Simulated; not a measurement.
**Sc3PdRu: one candidate structure**

Aim: relax Sc3PdRu from this start, cubic perovskite type (Pm-3m, No. 221), and see where it ends.

Computed with an electronic-structure code (DFT PBE, scalar-relativistic, plane waves, PAW, unless a step's input says otherwise).

### Step 1. The structure to begin with

Symmetry: Pm-3m, No. 221, cubic system. Conventional cell: a = 4.321 Å, b = 4.321 Å, c = 4.321 Å, α = 90.00°, β = 90.00°, γ = 90.00°. Sc (site symmetry 4/mmm) is surrounded by 2 Ru at 2.16 Å. Ru (site symmetry m-3m) has 6 Sc at 2.16 Å as nearest neighbours. Pd (site symmetry m-3m) is surrounded by 12 Sc at 3.06 Å.

As a file:

```xyz
5
Lattice="4.3215 0.0000 0.0000 0.0000 4.3215 0.0000 0.0000 0.0000 4.3215" Properties=species:S:1:pos:R:3 pbc="T T T"
Sc    0.0000    2.1607    2.1607
Sc    2.1607    0.0000    2.1607
Sc    2.1607    2.1607    0.0000
Ru    2.1607    2.1607    2.1607
Pd    0.0000    0.0000    0.0000
```

### Step 2. Quick check of gap, pressure and forces

input.yaml

```yaml
crystal:
  lattice:
    - [4.3214770778, 0.0, 0.0]
    - [0.0, 4.3214770778, 0.0]
    - [0.0, 0.0, 4.3214770778]
  atoms:
    - { symbol: Sc, position: [0.0, 0.5, 0.5] }
    - { symbol: Sc, position: [0.5, 0.0, 0.5] }
    - { symbol: Sc, position: [0.5, 0.5, 0.0] }
    - { symbol: Ru, position: [0.5, 0.5, 0.5] }
    - { symbol: Pd, position: [0.0, 0.0, 0.0] }
basis:
  ecutwfc: 420
kpoints:
  mp_grid: { grid: [4, 4, 4] }
hamiltonian:
  xc: pbe
scf:
  occupations: { method: gaussian, width: 0.1 }
  lower_state_search: "off"
output:
  forces: true
  stress: true
  eigenvalues: true
```

Launch:

```bash
dft run input.yaml --threads 1 --pin off --max-ram 2560MiB --backend cpu --events-out ev --progress --plain --runs-dir out
```

Output, cut to the lines that bear on the results:

```text
Warning: RAYON_NUM_THREADS=1 ignored (pool sized by the plan → 1); use --threads N
[...]
Pseudopotentials: kind: paw
Pseudopotential: Sc, paw, valence charge 11, recommended cutoff 420 eV (normal), Sc.paw
Pseudopotential: Ru, paw, valence charge 16, recommended cutoff 420 eV (normal), Ru.paw
Pseudopotential: Pd, paw, valence charge 18, recommended cutoff 420 eV (normal), Pd.paw
Functional definition: PBE
[...]
Crystal: 5 atoms, lattice volume = 80.704 Å³
Basis set: ecut = 420 eV, 1575 PW (Γ), exchange–correlation on 60×60×60 points (8 copies of the dense FFT grid, shifted against one another)
Bands: 41, of which v1, the nominal top of the filled ones, is band 34 counted from 1 (33 counted from 0)
Symmetry: 48 space group operations
Space group: Pm-3m (ITA 221), of the structure as read, at distance tolerance 4.3e-5 Å
k-points: 10 of 64
[...]
SCF iter   1: F=—  HF=-19254.859421 eV  |F-HF|=—  |Δ(HF+E_count)|=         —  Δρ=2.18e-2  dr2=6.94e-1  ethr=1.77e-3  ⟨swp⟩=4.0  Hψ=1344  notcnv=0
[...]
SCF iter   8: F=-19254.777316 eV  HF=-19254.777316 eV  |F-HF|=5.76e-9  |Δ(HF+E_count)|=   5.09e-8  Δρ=5.66e-6  dr2=2.80e-8  ethr=1.49e-10  ⟨swp⟩=7.3  Hψ=1698  notcnv=0
[...]
SCF converged after 8 iterations
Free energy (F): -19254.777316 eV
[...]
E sigma→0 (E₀):  -19254.765859 eV
Entropy (-TS):   -0.022913 eV (-4.583 meV/atom)
Fermi energy:    16.987027 eV
[...]
--- Forces (eV/Å), atoms counted from 1 ---
  atom   1  Sc     0.00000000    -0.00000000    -0.00000000
  atom   2  Sc     0.00000000    -0.00000000     0.00000000
  atom   3  Sc     0.00000000     0.00000000    -0.00000000
  atom   4  Ru     0.00000000    -0.00000000    -0.00000000
  atom   5  Pd    -0.00000000     0.00000000    -0.00000000
[...]
--- Stress (GPa, compression-positive) ---
       51.468238       0.000000       0.000000
       -0.000000      51.468238       0.000000
        0.000000       0.000000      51.468238
  P = ⅓ Tr σ = 51.4682 GPa (514.682 kbar)
--- Band table (eV; the first three rows and the last of 10) ---
[...]
```

Wall time 2.4 s (1 thread of Arm Neoverse V1, shared host); peak memory 0.35 GiB.

Read-out: pressure 51.5 GPa, largest force 0.00 eV/Å, gap on this mesh none (metal). Stress or forces are large, so a loose relaxation on a coarse mesh comes first.

### Step 3. A loose first relaxation

input.yaml, as its differences from that of step 2:

```diff
@@ -24 +24,6 @@
   eigenvalues: true
+relax:
+  adjacent_minimum: "off"
+  f_tol: 0.04
+  max_steps: 70
+  cell: { stress_tol: 0.4 }
```

Launch:

```bash
dft run input.yaml --threads 1 --pin off --max-ram 2560MiB --backend cpu --events-out ev --progress --plain --runs-dir out
```

Output:

```text
Warning: RAYON_NUM_THREADS=1 ignored (pool sized by the plan → 1); use --threads N
Engine: dft, aarch64-unknown-linux-gnu
Pseudopotentials: kind: paw
Pseudopotential: Sc, paw, valence charge 11, recommended cutoff 420 eV (normal), Sc.paw
Pseudopotential: Ru, paw, valence charge 16, recommended cutoff 420 eV (normal), Ru.paw
Pseudopotential: Pd, paw, valence charge 18, recommended cutoff 420 eV (normal), Pd.paw
Functional definition: PBE
  parameter kappa = 0.804
  parameter beta = 0.06672455060314922
  exchange = pbe_x(kappa = kappa, mu = beta*pi^2/3)
  correlation = pbe_c(beta = beta)
Crystal: 5 atoms, lattice volume = 80.704 Å³
Basis set: ecut = 420 eV, 1575 PW (Γ), exchange–correlation on 60×60×60 points (8 copies of the dense FFT grid, shifted against one another)
Bands: 41, of which v1, the nominal top of the filled ones, is band 34 counted from 1 (33 counted from 0)
Symmetry: 48 space group operations
Space group: Pm-3m (ITA 221), of the structure as read, at distance tolerance 4.3e-5 Å
k-points: 10 of 64
Non-local potential: Sc, projectors of the file, l = 0: 3, l = 1: 2, l = 2: 3, l = 3: 1
Non-local potential: Ru, projectors of the file, l = 0: 3, l = 1: 2, l = 2: 2, l = 3: 1
Non-local potential: Pd, projectors of the file, l = 0: 2, l = 1: 2, l = 2: 2, l = 3: 1
PAW form: soft (Blöchl's): semilocal exchange-correlation on the pseudo side does not see the compensation charge
PAW one-centre angular grid: Sc, 590 points (default); XC on 64 Gauss nodes
PAW one-centre angular grid: Ru, 590 points (default); XC on 64 Gauss nodes
PAW one-centre angular grid: Pd, 590 points (default); XC on 64 Gauss nodes
Initial density: superposition of atomic densities (neutral atoms: chi_scale 0, normalization atom), corrected by the library's trained network
Initial wavefunctions: pseudopotential atomic-orbital guess
Functional: x = pbe(κ = 0.804, μ = 0.2195149727645171), c = pbe(β = 0.06672455060314922)
SCF iter   1: F=—  HF=-19254.859421 eV  |F-HF|=—  |Δ(HF+E_count)|=         —  Δρ=2.18e-2  dr2=6.94e-1  ethr=1.77e-3  ⟨swp⟩=4.0  Hψ=1344  notcnv=0
preconditioner: auto → Resta (q_TF=auto, 2.645 Å⁻¹)  ε∞=20.2  [insulator: Δε(μ)=0.138 eV  Ē_g=4.901 eV  σ=0.100 eV  W_gap=0.55  n_scr=26 (ndim 8)  ℏωp=21.5 eV  f_vac=0.000  D(μ)=4.89/eV (n_scr^D=56)  ε∞_Penn≈20.2]
SCF iter   2: F=—  HF=-19254.780843 eV  |F-HF|=—  |Δ(HF+E_count)|=   7.86e-2  Δρ=8.27e-3  dr2=3.52e-2  ethr=1.04e-3  ⟨swp⟩=2.0  Hψ=663  notcnv=0  defer=13
preconditioner: auto → Kerker (q_TF=auto, 2.645 Å⁻¹)  [metal: Δε(μ)=0.078 eV  Ē_g=4.972 eV  σ=0.100 eV  W_gap=0.39  n_scr=26 (ndim 8)  ℏωp=21.5 eV  f_vac=0.000  D(μ)=4.56/eV (n_scr^D=32)]
SCF iter   3: F=—  HF=-19254.779467 eV  |F-HF|=—  |Δ(HF+E_count)|=   1.38e-3  Δρ=4.04e-3  dr2=1.24e-2  ethr=5.25e-5  ⟨swp⟩=2.0  Hψ=514  notcnv=0  defer=13
SCF iter   4: F=—  HF=-19254.778552 eV  |F-HF|=—  |Δ(HF+E_count)|=   9.16e-4  Δρ=2.39e-3  dr2=5.37e-3  ethr=1.86e-5  ⟨swp⟩=2.0  Hψ=712  notcnv=0  defer=13
SCF iter   5: F=—  HF=-19254.777640 eV  |F-HF|=—  |Δ(HF+E_count)|=   9.12e-4  Δρ=3.99e-4  dr2=1.33e-4  ethr=8.02e-6  ⟨swp⟩=2.0  Hψ=517  notcnv=0  defer=13
SCF iter   6: F=—  HF=-19254.777641 eV  |F-HF|=—  |Δ(HF+E_count)|=   9.64e-7  Δρ=6.98e-5  dr2=2.54e-6  ethr=1.99e-7  ⟨swp⟩=2.0  Hψ=721  notcnv=0  defer=13
SCF iter   7: F=—  HF=-19254.777316 eV  |F-HF|=—  |Δ(HF+E_count)|=   3.25e-4  Δρ=3.08e-5  dr2=8.57e-7  ethr=3.79e-9  ⟨swp⟩=2.0  Hψ=733  notcnv=0  defer=12
SCF iter   8: F=-19254.777316 eV  HF=-19254.777316 eV  |F-HF|=5.76e-9  |Δ(HF+E_count)|=   5.09e-8  Δρ=5.66e-6  dr2=2.80e-8  ethr=1.49e-10  ⟨swp⟩=7.3  Hψ=1698  notcnv=0
SCF 1 converged in 8 iterations: F = -19254.777316 eV  dr2 = 2.80e-8
relax step   1: F+E_penalty+E_count = -19254.77731567 eV  Δ(F+E_penalty+E_count) = +0.000e0 eV  max|allowed force component| = 4.791e-29 eV/Å  Δτ_max = 0.0000 Å  P = +51.468 GPa  Ω = 80.704 Å³  (8 SCF iters, dr2 threshold 1.00e-7 eV, accepted)
Crystal: 5 atoms, lattice volume = 93.092 Å³
Basis set: ecut = 420 eV, 1839 PW (Γ), exchange–correlation on 60×60×60 points (8 copies of the dense FFT grid, shifted against one another)
Initial density: handed on by an earlier stage of this run
Initial wavefunctions: those handed on with the density
SCF iter   1: F=—  HF=-19258.209251 eV  |F-HF|=—  |Δ(HF+E_count)|=         —  Δρ=4.00e-2  dr2=3.22e0  ethr=3.10e-3  ⟨swp⟩=7.7  Hψ=1493  notcnv=0
preconditioner: auto → Kerker (q_TF=auto, 2.583 Å⁻¹)  [metal: Δε(μ)=0.016 eV  Ē_g=4.820 eV  σ=0.100 eV  W_gap=0.09  n_scr=26 (ndim 8)  ℏωp=20.0 eV  f_vac=0.000  D(μ)=6.70/eV (n_scr^D=80)]
SCF iter   2: F=—  HF=-19257.700204 eV  |F-HF|=—  |Δ(HF+E_count)|=   5.09e-1  Δρ=1.54e-2  dr2=1.70e-1  ethr=3.10e-3  ⟨swp⟩=2.1  Hψ=630  notcnv=0  defer=24
SCF iter   3: F=—  HF=-19257.667830 eV  |F-HF|=—  |Δ(HF+E_count)|=   3.24e-2  Δρ=6.81e-3  dr2=8.82e-2  ethr=2.54e-4  ⟨swp⟩=2.1  Hψ=759  notcnv=0  defer=23
SCF iter   4: F=—  HF=-19257.646751 eV  |F-HF|=—  |Δ(HF+E_count)|=   2.11e-2  Δρ=2.27e-3  dr2=4.70e-3  ethr=1.32e-4  ⟨swp⟩=2.0  Hψ=539  notcnv=0  defer=23
SCF iter   5: F=—  HF=-19257.646210 eV  |F-HF|=—  |Δ(HF+E_count)|=   5.40e-4  Δρ=4.97e-4  dr2=4.95e-4  ethr=7.01e-6  ⟨swp⟩=2.1  Hψ=578  notcnv=0  defer=21
SCF iter   6: F=—  HF=-19257.646200 eV  |F-HF|=—  |Δ(HF+E_count)|=   9.94e-6  Δρ=2.41e-4  dr2=1.15e-4  ethr=7.39e-7  ⟨swp⟩=1.9  Hψ=613  notcnv=0  defer=21
SCF iter   7: F=—  HF=-19257.646187 eV  |F-HF|=—  |Δ(HF+E_count)|=   1.31e-5  Δρ=5.31e-5  dr2=4.04e-6  ethr=1.72e-7  ⟨swp⟩=2.0  Hψ=509  notcnv=0  defer=21
SCF iter   8: F=—  HF=-19257.646187 eV  |F-HF|=—  |Δ(HF+E_count)|=   2.70e-7  Δρ=1.88e-5  dr2=5.73e-7  ethr=7.46e-10  ⟨swp⟩=9.6  Hψ=1615  notcnv=0
SCF iter   9: F=-19257.646187 eV  HF=-19257.646187 eV  |F-HF|=1.84e-8  |Δ(HF+E_count)|=   5.40e-8  Δρ=3.87e-6  dr2=2.27e-8  ethr=7.46e-10  ⟨swp⟩=3.6  Hψ=1156  notcnv=0
SCF 2 converged in 9 iterations: F = -19257.646187 eV  dr2 = 2.27e-8
relax step   2: F+E_penalty+E_count = -19257.64618705 eV  Δ(F+E_penalty+E_count) = -2.869e0 eV  max|allowed force component| = 1.709e-29 eV/Å  Δτ_max = 0.0000 Å  P = +25.793 GPa  Ω = 93.092 Å³  energy of the carried Pulay correction = -4.210e-3 eV  (9 SCF iters, dr2 threshold 5.00e-7 eV, accepted)
Crystal: 5 atoms, lattice volume = 106.687 Å³
Basis set: ecut = 420 eV, 2103 PW (Γ), exchange–correlation on 60×60×60 points (8 copies of the dense FFT grid, shifted against one another)
SCF iter   1: F=—  HF=-19259.583765 eV  |F-HF|=—  |Δ(HF+E_count)|=         —  Δρ=3.46e-2  dr2=3.00e0  ethr=3.10e-3  ⟨swp⟩=7.4  Hψ=1414  notcnv=0
preconditioner: auto → Kerker (q_TF=auto, 2.525 Å⁻¹)  [metal: Δε(μ)=0.042 eV  Ē_g=4.258 eV  σ=0.100 eV  W_gap=0.23  n_scr=26 (ndim 8)  ℏωp=18.7 eV  f_vac=0.000  D(μ)=1.62/eV (n_scr^D=6)]
SCF iter   2: F=—  HF=-19259.122154 eV  |F-HF|=—  |Δ(HF+E_count)|=   4.62e-1  Δρ=1.40e-2  dr2=1.78e-1  ethr=3.10e-3  ⟨swp⟩=2.0  Hψ=628  notcnv=0  defer=21
SCF iter   3: F=—  HF=-19259.088003 eV  |F-HF|=—  |Δ(HF+E_count)|=   3.42e-2  Δρ=5.99e-3  dr2=9.87e-2  ethr=2.66e-4  ⟨swp⟩=2.0  Hψ=524  notcnv=0  defer=18
SCF iter   4: F=—  HF=-19259.064509 eV  |F-HF|=—  |Δ(HF+E_count)|=   2.35e-2  Δρ=2.34e-3  dr2=6.07e-3  ethr=1.47e-4  ⟨swp⟩=2.0  Hψ=534  notcnv=0  defer=18
SCF iter   5: F=—  HF=-19259.063512 eV  |F-HF|=—  |Δ(HF+E_count)|=   9.97e-4  Δρ=4.90e-4  dr2=9.05e-4  ethr=9.05e-6  ⟨swp⟩=2.1  Hψ=734  notcnv=0  defer=18
SCF iter   6: F=—  HF=-19259.063365 eV  |F-HF|=—  |Δ(HF+E_count)|=   1.47e-4  Δρ=1.52e-4  dr2=8.23e-5  ethr=1.35e-6  ⟨swp⟩=2.0  Hψ=461  notcnv=0  defer=18
SCF iter   7: F=—  HF=-19259.063926 eV  |F-HF|=—  |Δ(HF+E_count)|=   5.62e-4  Δρ=4.96e-5  dr2=3.52e-6  ethr=1.23e-7  ⟨swp⟩=2.0  Hψ=512  notcnv=0  defer=18
SCF iter   8: F=-19259.063926 eV  HF=-19259.063926 eV  |F-HF|=2.21e-7  |Δ(HF+E_count)|=   4.66e-8  Δρ=1.39e-5  dr2=3.51e-7  ethr=7.46e-10  ⟨swp⟩=9.5  Hψ=1612  notcnv=0
the search or the solves at the SCF's close seem to have found levels that the self-consistency loop had missed (the run counts 1). By its estimate they hold under 1e-12 electrons; where the run keeps them, the occupations were computed again with them
SCF 3 converged in 8 iterations: F = -19259.063926 eV  dr2 = 3.51e-7
relax step   3: F+E_penalty+E_count = -19259.06392618 eV  Δ(F+E_penalty+E_count) = -1.418e0 eV  max|allowed force component| = 1.720e-29 eV/Å  Δτ_max = 0.0000 Å  P = +8.685 GPa  Ω = 106.687 Å³  energy of the carried Pulay correction = -8.196e-3 eV  (8 SCF iters, dr2 threshold 5.00e-7 eV, accepted)
[... 13 lines left out ...]
relax step   4: F+E_penalty+E_count = -19259.30333014 eV  Δ(F+E_penalty+E_count) = -2.394e-1 eV  max|allowed force component| = 1.310e-29 eV/Å  Δτ_max = 0.0000 Å  P = +0.678 GPa  Ω = 115.208 Å³  energy of the carried Pulay correction = -1.042e-2 eV  (8 SCF iters, dr2 threshold 5.00e-7 eV, accepted)
[... 10 lines left out ...]
relax step   5: F+E_penalty+E_count = -19259.30485275 eV  Δ(F+E_penalty+E_count) = -1.523e-3 eV  max|allowed force component| = 1.239e-29 eV/Å  Δτ_max = 0.0000 Å  P = +0.027 GPa  Ω = 115.992 Å³  energy of the carried Pulay correction = -1.061e-2 eV  (6 SCF iters, dr2 threshold 5.00e-7 eV, accepted)
[... 11 lines left out ...]
relax step   6: F+E_penalty+E_count = -19259.38551538 eV  Δ(F+E_penalty+E_count) = -8.066e-2 eV  max|allowed force component| = 1.341e-29 eV/Å  Δτ_max = 0.0000 Å  P = +1.494 GPa  Ω = 115.992 Å³  stress off target by 1.49e0 GPa  SCF on the basis re-selected at this cell (its energy is not comparable with the rows above)  (6 SCF iters)
[... 13 lines left out ...]
relax step   7: F+E_penalty+E_count = -19259.39520564 eV  Δ(F+E_penalty+E_count) = -9.690e-3 eV  max|allowed force component| = 1.672e-29 eV/Å  Δτ_max = 0.0000 Å  P = +0.298 GPa  Ω = 117.817 Å³  energy of the carried Pulay correction = -4.259e-4 eV  (6 SCF iters, dr2 threshold 5.00e-7 eV, accepted)
iter 1 solved again at ethr=3.27e-8 eV; its pass at ethr=3.10e-3 eV (dr2=2.19e-5 eV) is discarded
SCF iter   1: F=—  HF=-19259.395564 eV  |F-HF|=—  |Δ(HF+E_count)|=         —  Δρ=9.01e-5  dr2=4.08e-7  ethr=3.27e-8  ⟨swp⟩=3.8  Hψ=2550  notcnv=0
preconditioner: auto → Kerker (q_TF=auto, 2.483 Å⁻¹)  [metal: Δε(μ)=0.088 eV  Ē_g=3.448 eV  σ=0.100 eV  W_gap=0.41  n_scr=26 (ndim 8)  ℏωp=17.8 eV  f_vac=0.000  D(μ)=2.19/eV (n_scr^D=18)]
SCF iter   2: F=—  HF=-19259.395551 eV  |F-HF|=—  |Δ(HF+E_count)|=   1.24e-5  Δρ=4.59e-5  dr2=1.13e-7  ethr=6.09e-10  ⟨swp⟩=2.0  Hψ=651  notcnv=0
SCF iter   3: F=—  HF=-19259.395566 eV  |F-HF|=—  |Δ(HF+E_count)|=   1.50e-5  Δρ=3.04e-6  dr2=6.92e-9  ethr=1.68e-10  ⟨swp⟩=2.4  Hψ=713  notcnv=0
iter 4 did not close the SCF: its close was put off for the readings that it lacked (scf_convergence_deferred on its scf_iter line)
SCF iter   4: F=-19259.395566 eV  HF=-19259.395566 eV  |F-HF|=2.79e-9  |Δ(HF+E_count)|=   2.55e-8  Δρ=1.07e-6  dr2=1.50e-9  ethr=1.03e-11  ⟨swp⟩=2.0  Hψ=503  notcnv=0
iter 5 did not close the SCF: its close was put off for the readings that it lacked (scf_convergence_deferred on its scf_iter line)
SCF iter   5: F=-19259.395566 eV  HF=-19259.395566 eV  |F-HF|=3.64e-11  |Δ(HF+E_count)|=   3.21e-9  Δρ=2.87e-7  dr2=1.70e-10  ethr=2.24e-12  ⟨swp⟩=2.1  Hψ=525  notcnv=0
SCF iter   6: F=-19259.395566 eV  HF=-19259.395566 eV  |F-HF|=7.28e-12  |Δ(HF+E_count)|=  6.55e-11  Δρ=9.08e-8  dr2=1.30e-11  ethr=1.00e-12  ⟨swp⟩=2.2  Hψ=1213  notcnv=0
SCF 8 converged in 6 iterations: F = -19259.395566 eV  dr2 = 1.30e-11
relax step   8: F+E_penalty+E_count = -19259.39556613 eV  Δ(F+E_penalty+E_count) = -3.605e-4 eV  max|allowed force component| = 1.636e-29 eV/Å  Δτ_max = 0.0000 Å  P = +0.291 GPa  Ω = 117.817 Å³  stress off target by 2.91e-1 GPa  SCF on the basis re-selected at this cell (its energy is not comparable with the rows above)  (6 SCF iters)
basis re-selected at this cell: Δ(F+E_penalty+E_count) = -3.605e-4 eV, ΔP = -0.007 GPa vs the last step (what re-selecting the basis moved, of the pressure what is left beyond the Pulay correction that the steps carried, after the strain that the cell walked since its last selection, with what the two solves' SCF thresholds leave and, on support functions, any second-order correction that the steps lacked; it is no measure of the basis error at this ecutwfc). This SCF's stress stands 2.91e-1 GPa from its target on what of the cell is left free (relax.cell.stress_tol is 4.00e-1 GPa) and its largest allowed force component is 1.64e-29 eV/Å (relax.f_tol is 4.00e-2 eV/Å): within both
SCF converged after 6 iterations
Free energy (F): -19259.395566 eV
Harris-Foulkes:  -19259.395566 eV  (|F-HF|=7.28e-12)
Internal energy: -19259.384626 eV  (E = F + TS)
E sigma→0 (E₀):  -19259.390096 eV
Entropy (-TS):   -0.010940 eV (-2.188 meV/atom)
Fermi energy:    10.410662 eV
--- Per-component energies (eV) ---
  E_band       = -1025.090980
  E_kinetic    = 1817.782945
  E_local      = -7573.378245  (includes V_loc(G=0)·N_el)
  E_nonlocal   = 812.437140
  E_hartree    = 2829.897900
  E_xc         = -671.804466
  E_vxc        = -837.500365  (∫ρ·V_xc dr)
  E_paw        = -10080.188528  (= ΣΔE_a)
  E_vpaw       = -904.228566  (= ΣTr[D̂ρ^β])
  E_aug_tail   = 0.000078  (compensation charges beyond the density's cutoff)
  E_ewald      = -6394.131451
  E_smearing   = -0.010940  (= −TS)
  E_closure    = -0.000000  (closes the sum)
  Σ components = -19259.395566   (vs F -19259.395566, Δ=0.00e0)
--- Forces (eV/Å), atoms counted from 1 ---
  atom   1  Sc     0.00000000     0.00000000     0.00000000
  atom   2  Sc     0.00000000    -0.00000000    -0.00000000
  atom   3  Sc    -0.00000000     0.00000000     0.00000000
  atom   4  Ru    -0.00000000     0.00000000    -0.00000000
  atom   5  Pd     0.00000000     0.00000000    -0.00000000
  max |Σ_I F_I| component: 1.99e-29 eV/Å
--- Stress (GPa, compression-positive) ---
        0.291456      -0.000000       0.000000
       -0.000000       0.291456       0.000000
        0.000000       0.000000       0.291456
  P = ⅓ Tr σ = 0.2915 GPa (2.915 kbar)
--- Band table (eV; the first three rows and the last of 10) ---
  k-point 0: bands = ["-73.0784", "-61.4894", "-39.3163", "-39.2941", "-39.2941", "-38.8109", "-38.8109", "-38.8109", "-31.6583", "-31.6583", "-31.6583", "-17.9891", "-17.9891", "-17.9891", "-17.9480", "-17.9480", "-17.9480", "-17.7973", "-17.7973", "-17.7973", "5.3542", "7.0762", "7.0762", "7.0762", "7.2188", "7.2188", "8.2189", "8.2189", "8.7476", "8.7476", "8.7476", "8.8129", "11.2547", "11.2547", "11.8455", "11.8455", "11.8455", "12.7491", "12.7491", "12.7491", "13.6059"]
  k-point 1: bands = ["-73.0784", "-61.4893", "-39.3159", "-39.3011", "-39.2941", "-38.8109", "-38.8109", "-38.8108", "-31.6582", "-31.6582", "-31.6356", "-17.9853", "-17.9821", "-17.9821", "-17.9522", "-17.9522", "-17.9489", "-17.8581", "-17.8019", "-17.8019", "5.7947", "7.1468", "7.2557", "7.3165", "7.3165", "7.5185", "8.2963", "8.3413", "8.6704", "8.6966", "8.6966", "8.9503", "10.3284", "11.4217", "11.4217", "11.4317", "11.8263", "12.4792", "12.4792", "12.6795", "13.2388"]
  k-point 2: bands = ["-73.0784", "-61.4892", "-39.3144", "-39.3091", "-39.2941", "-38.8109", "-38.8109", "-38.8107", "-31.6580", "-31.6580", "-31.6128", "-17.9706", "-17.9699", "-17.9699", "-17.9614", "-17.9614", "-17.9498", "-17.9296", "-17.8066", "-17.8066", "6.5823", "7.2262", "7.2335", "7.2899", "7.6425", "7.6425", "8.3808", "8.5617", "8.5617", "8.5835", "8.7409", "8.9297", "10.1859", "11.2814", "11.2814", "11.7854", "11.8338", "11.8722", "11.8722", "12.5139", "12.6127"]
  k-point 9: bands = ["-73.0784", "-61.4890", "-39.3143", "-39.3143", "-39.3143", "-38.8109", "-38.8109", "-38.8109", "-31.6124", "-31.6124", "-31.6124", "-18.0271", "-18.0268", "-18.0268", "-18.0268", "-17.8986", "-17.8986", "-17.8986", "-17.8799", "-17.8799", "7.9877", "7.9877", "7.9877", "8.1937", "8.1937", "8.1937", "8.6940", "8.8194", "8.8194", "9.2516", "9.2516", "10.0130", "10.0214", "10.0214", "10.0214", "11.6187", "11.6187", "11.6187", "11.8394", "11.8394", "11.8394"]
--- Relaxed structure (6 steps of the walk, 6 accepted, 2 SCFs on fresh bases) ---
  F+E_penalty+E_count = -19259.39556613 eV   max|allowed force component| = 1.636e-29 eV/Å   (the final SCF, on the basis selected at the relaxed cell)
  cell:  # Å, volume = 117.8169 Å³
    - [4.902329196176856, -2.2870418089598417e-34, -5.456801509097168e-33]
    - [-7.42285499399247e-34, 4.902329196176856, 0.0]
    - [-6.227173486852063e-33, 0.0, 4.902329196176856]
  atoms:
    - { symbol: Sc, position: [8.599936717614163e-36, 0.5, 0.5] }
    - { symbol: Sc, position: [0.5, -2.1296739374844834e-36, 0.5] }
    - { symbol: Sc, position: [0.5, 0.5, 1.740877877940029e-37] }
    - { symbol: Ru, position: [0.5, 0.5, 0.5] }
    - { symbol: Pd, position: [-1.4524724429115875e-35, 8.170520174331229e-36, -1.7408778782540213e-37] }
```

Wall time 23 s (1 thread of Arm Neoverse V1, shared host); peak memory 0.41 GiB.

The steps of the relaxation:

| step | E - E(step 1) (eV/cell) | largest force component (eV/Å) | pressure (GPa) | volume (Å³) |
| --- | --- | --- | --- | --- |
| 1 | 0.0000 | 0.0000 | 51.47 | 80.70 |
| 2 | -2.8689 | 0.0000 | 25.79 | 93.09 |
| 3 | -4.2866 | 0.0000 | 8.68 | 106.69 |
| 4 | -4.5260 | 0.0000 | 0.68 | 115.21 |
| 5 | -4.5275 | 0.0000 | 0.03 | 115.99 |
| 6 | -4.6082 | 0.0000 | 1.49 | 115.99 |
| 7 | -4.6179 | 0.0000 | 0.30 | 117.82 |
| 8 | -4.6182 | 0.0000 | 0.29 | 117.82 |

Step 1 is the start. Steps 6, 8 each repeat the geometry before them on a plane-wave basis chosen anew, so the energy can jump there without any move.

|  | before | after | change |
| --- | --- | --- | --- |
| a (Å) | 4.321 | 4.902 | +13.4 % |
| b (Å) | 4.321 | 4.902 | +13.4 % |
| c (Å) | 4.321 | 4.902 | +13.4 % |
| volume (Å³/atom) | 16.14 | 23.56 | +46.0 % |
| shortest distance (Å) | 2.161 | 2.451 | +13.4 % |
| space group (0.01 Å) | Pm-3m | Pm-3m | same |

Forces and stress were held to the start's 48 operations: a distortion of lower symmetry was not tested.

(Continued in part 2 of 2.)
